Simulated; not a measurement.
**80-atom supercell of bixbyite In2O3 with displaced atoms, uniform strain -4.9 %**

Aim: forces and frontier levels of a cell whose atoms are off their sites, by PBEsol, HSE06 and r²SCAN.

Program: an electronic-structure code, PAW, plane waves. These are calculated values, not measurements.

## (1) The starting cell

80 atoms (32 In, 48 O); a = 9.664 Å, b = 9.664 Å, c = 9.664 Å, α = 90.00°, β = 90.00°, γ = 90.00°. All atoms were shaken off their sites by about 0.08 Å along each axis.

The runs, in order: (2) PBEsol single point at the Γ point alone, on 7 threads of Arm Neoverse-V2; (3) HSE06 single point at the Γ point alone, on 7 threads of Arm Neoverse-V2; (4) r²SCAN single point at the Γ point alone, on 7 threads of Arm Neoverse-V2.

## (2) PBEsol single point

Input file in.yaml:

```yaml
crystal:
  lattice:
    - [9.663528, 0.000000, 0.000000]
    - [0.000000, 9.663528, 0.000000]
    - [0.000000, 0.000000, 9.663528]
  atoms:
    - { symbol: In, position: [0.253254, 0.252352, 0.248180] }
    - { symbol: In, position: [0.450877, 0.992968, 0.258886] }
    - { symbol: In, position: [0.042897, 0.000649, 0.754526] }
    - { symbol: In, position: [0.253572, 0.463245, 0.000871] }
    - { symbol: In, position: [0.755688, 0.039601, 0.991522] }
    - { symbol: In, position: [0.994039, 0.239488, 0.473643] }
    - { symbol: In, position: [0.994649, 0.735694, 0.029878] }
    - { symbol: In, position: [0.040797, 0.511391, 0.249389] }
    - { symbol: In, position: [0.269236, 0.058525, 0.517629] }
    - { symbol: In, position: [0.494780, 0.247643, 0.039346] }
    - { symbol: In, position: [0.523177, 0.502113, 0.254751] }
    - { symbol: In, position: [0.752376, 0.522692, 0.003113] }
    - { symbol: In, position: [0.237753, 0.957284, 0.991150] }
    - { symbol: In, position: [0.493602, 0.251529, 0.528979] }
    - { symbol: In, position: [0.536647, 0.000019, 0.748207] }
    - { symbol: In, position: [0.973171, 0.991765, 0.258644] }
    - { symbol: In, position: [0.757088, 0.262390, 0.255514] }
    - { symbol: In, position: [0.750045, 0.465185, 0.498497] }
    - { symbol: In, position: [0.252105, 0.533869, 0.492304] }
    - { symbol: In, position: [0.999527, 0.755730, 0.518676] }
    - { symbol: In, position: [0.008680, 0.273236, 0.960450] }
    - { symbol: In, position: [0.252273, 0.745718, 0.246809] }
    - { symbol: In, position: [0.521868, 0.740020, 0.469703] }
    - { symbol: In, position: [0.251953, 0.248818, 0.749142] }
    - { symbol: In, position: [0.466922, 0.497608, 0.752440] }
    - { symbol: In, position: [0.755640, 0.753356, 0.750735] }
    - { symbol: In, position: [0.252365, 0.744172, 0.743479] }
    - { symbol: In, position: [0.753544, 0.755682, 0.254465] }
    - { symbol: In, position: [0.734241, 0.256291, 0.750060] }
    - { symbol: In, position: [0.975460, 0.493020, 0.743600] }
    - { symbol: In, position: [0.734129, 0.973075, 0.502849] }
    - { symbol: In, position: [0.495232, 0.757881, 0.947119] }
    - { symbol: O, position: [0.383939, 0.152416, 0.385049] }
    - { symbol: O, position: [0.615795, 0.334356, 0.382105] }
    - { symbol: O, position: [0.099184, 0.161987, 0.603305] }
    - { symbol: O, position: [0.370906, 0.388757, 0.156824] }
    - { symbol: O, position: [0.380922, 0.609104, 0.342605] }
    - { symbol: O, position: [0.615922, 0.115977, 0.158411] }
    - { symbol: O, position: [0.158607, 0.396826, 0.385399] }
    - { symbol: O, position: [0.342471, 0.367684, 0.614472] }
    - { symbol: O, position: [0.155897, 0.613162, 0.107600] }
    - { symbol: O, position: [0.126203, 0.351415, 0.127935] }
    - { symbol: O, position: [0.110870, 0.116339, 0.356448] }
    - { symbol: O, position: [0.333811, 0.123313, 0.105467] }
    - { symbol: O, position: [0.618343, 0.662493, 0.109657] }
    - { symbol: O, position: [0.397991, 0.854745, 0.114328] }
    - { symbol: O, position: [0.842622, 0.877773, 0.097940] }
    - { symbol: O, position: [0.664700, 0.377196, 0.116846] }
    - { symbol: O, position: [0.890442, 0.124045, 0.836623] }
    - { symbol: O, position: [0.655543, 0.117747, 0.608633] }
    - { symbol: O, position: [0.849472, 0.122530, 0.394055] }
    - { symbol: O, position: [0.374570, 0.104145, 0.668528] }
    - { symbol: O, position: [0.892805, 0.335251, 0.625852] }
    - { symbol: O, position: [0.872717, 0.152653, 0.135182] }
    - { symbol: O, position: [0.881660, 0.369690, 0.336697] }
    - { symbol: O, position: [0.885746, 0.595957, 0.152810] }
    - { symbol: O, position: [0.102599, 0.826403, 0.882388] }
    - { symbol: O, position: [0.115715, 0.608696, 0.652056] }
    - { symbol: O, position: [0.124927, 0.401709, 0.846565] }
    - { symbol: O, position: [0.134256, 0.650014, 0.372234] }
    - { symbol: O, position: [0.616951, 0.888948, 0.349308] }
    - { symbol: O, position: [0.122667, 0.886177, 0.145982] }
    - { symbol: O, position: [0.357617, 0.891306, 0.397226] }
    - { symbol: O, position: [0.148200, 0.880272, 0.609619] }
    - { symbol: O, position: [0.337240, 0.622128, 0.884225] }
    - { symbol: O, position: [0.384279, 0.344113, 0.883643] }
    - { symbol: O, position: [0.601589, 0.148295, 0.885019] }
    - { symbol: O, position: [0.155169, 0.116952, 0.893063] }
    - { symbol: O, position: [0.876026, 0.654961, 0.866616] }
    - { symbol: O, position: [0.893663, 0.881531, 0.656961] }
    - { symbol: O, position: [0.636824, 0.879911, 0.888835] }
    - { symbol: O, position: [0.598603, 0.853026, 0.618165] }
    - { symbol: O, position: [0.386884, 0.665250, 0.607543] }
    - { symbol: O, position: [0.894068, 0.838293, 0.385200] }
    - { symbol: O, position: [0.624409, 0.618040, 0.847937] }
    - { symbol: O, position: [0.610084, 0.378037, 0.665810] }
    - { symbol: O, position: [0.385038, 0.878699, 0.853398] }
    - { symbol: O, position: [0.841030, 0.620487, 0.607298] }
    - { symbol: O, position: [0.651375, 0.609739, 0.394393] }
    - { symbol: O, position: [0.848480, 0.380706, 0.888204] }
kpoints:
  mp_grid: { grid: [1, 1, 1] }
hamiltonian:
  xc: pbesol
scf:
  occupations: { method: fermi_dirac, width: 0.01 }
output:
  forces: true
  eigenvalues: true
  stress: true
  populations: true
  eigenstates: { kpoints: [[0, 0, 0]], e_range: [-6.0, 6.0], localisation: true }
```

Command:

```bash
> dft run in.yaml --threads 7 --pin off --max-ram 13300MiB --runs-dir r --events-out ev --progress --plain
```

The log of this run was not kept. Its report gave:

```tsv
item	value
plane waves	17557
k points	1
bands	432
electrons	704
SCF iterations	10
free energy (eV)	-203711.1737
E at zero smearing (eV)	-203711.1737
Fermi energy (eV)	12.191
largest force (eV/Å)	9.993 on atom 55
pressure (GPa)	42.13
```

Wall time 32 s (7 threads of Arm Neoverse-V2, shared host); peak memory 2.5 GiB.

At the Γ point alone the filled levels end at 11.631 eV and the empty ones begin at 12.751 eV, a spacing of 1.12 eV.

Frontier states and how far they spread:

```tsv
level (eV)	spin	filling	atoms sharing it	main element	its share	largest atom
-0.56	both	2.00	26.1	O	0.90	–
-0.49	both	2.00	23.7	O	0.89	O77 (0.11)
-0.45	both	2.00	18.3	O	0.88	O51 (0.13)
-0.36	both	2.00	18.2	O	0.88	O43 (0.15)
-0.34	both	2.00	12.0	O	0.89	O54 (0.23)
-0.30	both	2.00	18.5	O	0.89	O38 (0.11)
0.00	both	2.00	6.9	O	0.87	O38 (0.33)
1.12	both	0.00	78.1	O	0.60	–
```

Forces on the displaced atoms, rms: In 4.48, O 3.73 eV/Å; the largest is 9.99 eV/Å.

## (3) Single point with HSE06

in.yaml, as its differences from that of step 2:

```diff
@@ -89,3 +89,3 @@
 hamiltonian:
-  xc: pbesol
+  xc: hse06
 scf:
@@ -95,3 +95,2 @@
   eigenvalues: true
-  stress: true
   populations: true
```

Command:

```bash
> dft run in.yaml --threads 7 --pin off --max-ram 13300MiB --runs-dir r --events-out ev --progress --plain
```

From the report of the run (the log itself wasn't saved):

```tsv
item	value
plane waves	17557
k points	1
bands	432
electrons	704
SCF iterations	18
outer exchange loops	2
free energy (eV)	-206458.8573
E at zero smearing (eV)	-206458.8573
Fermi energy (eV)	12.047
largest force (eV/Å)	10.360 on atom 55
```

Wall time 8.2 min (7 threads of Arm Neoverse-V2, shared host); peak memory 7.2 GiB.

Top filled level 10.683 eV, lowest empty level 13.411 eV: 2.73 eV apart at the Γ point alone.

Frontier states and how far they spread:

```tsv
level (eV)	spin	filling	atoms sharing it	main element	its share	largest atom
-0.55	both	2.00	21.6	O	0.89	O77 (0.11)
-0.49	both	2.00	15.8	O	0.89	O51 (0.15)
-0.42	both	2.00	17.7	O	0.88	O43 (0.17)
-0.36	both	2.00	7.6	O	0.90	O54 (0.28)
-0.33	both	2.00	15.0	O	0.89	O38 (0.17)
0.00	both	2.00	6.3	O	0.88	O38 (0.34)
2.73	both	0.00	77.3	O	0.59	–
```

Root-mean-square force by element: In 4.61, O 3.88 eV/Å; the largest is 10.36 eV/Å.

Against PBEsol, the force components have a slope of 1.034 and differ by 0.106 eV/Å rms.

## (4) r²SCAN on the same atoms

in.yaml, as its differences from that of step 3:

```diff
@@ -89,3 +89,3 @@
 hamiltonian:
-  xc: hse06
+  xc: r2scan
 scf:
```

Command:

```bash
> dft run in.yaml --threads 7 --pin off --max-ram 13300MiB --runs-dir r --events-out ev --progress --plain
```

From the report of the run (the log itself wasn't saved):

```tsv
item	value
plane waves	22983
k points	1
bands	432
electrons	704
SCF iterations	9
free energy (eV)	-206860.8265
E at zero smearing (eV)	-206860.8265
Fermi energy (eV)	12.290
largest force (eV/Å)	10.438 on atom 55
```

It took 39 s on 7 threads of Arm Neoverse-V2, shared host; peak memory 3.9 GiB.

Top filled level 11.446 eV, lowest empty level 13.133 eV: 1.69 eV apart at the Γ point alone.

The states next to the gap (eigenstates.tsv), from the top filled level:

```tsv
level (eV)	spin	filling	atoms sharing it	main element	its share	largest atom
-0.59	both	2.00	21.3	O	0.90	O75 (0.12)
-0.53	both	2.00	21.6	O	0.89	O77 (0.11)
-0.48	both	2.00	16.7	O	0.88	O51 (0.14)
-0.39	both	2.00	16.6	O	0.88	O43 (0.18)
-0.35	both	2.00	7.7	O	0.90	O54 (0.28)
-0.32	both	2.00	16.3	O	0.89	O38 (0.14)
0.00	both	2.00	6.5	O	0.88	O38 (0.34)
1.69	both	0.00	77.5	O	0.59	–
```

Forces on the displaced atoms, rms: In 4.68, O 3.91 eV/Å; the largest is 10.44 eV/Å.

Against PBEsol, the force components have a slope of 1.047 and differ by 0.114 eV/Å rms.

## (5) What came out

| level | time | top filled to lowest empty (eV) | pressure (GPa) | force change (eV/Å rms) |
| --- | --- | --- | --- | --- |
| PBEsol | 32 s (7 CPU threads) | 1.12 | 42.13 | 0 |
| HSE06 | 8.2 min (7 CPU threads) | 2.73 | - | 0.106 |
| r²SCAN | 39 s (7 CPU threads) | 1.69 | - | 0.114 |

**In words.** At the same k points, PBEsol gives a spacing 1.61 eV smaller and r²SCAN gives a spacing 1.04 eV smaller than the 2.73 eV of HSE06. Exact exchange costs time: HSE06 ran about 15 times as long as PBEsol on the same kind of device. HSE06 forces are 3 % stiffer than those of PBEsol by the slope, and differ by 0.11 eV/Å rms. With one k point the spacing samples only the states that fold onto it, so it can exceed the gap over the zone.
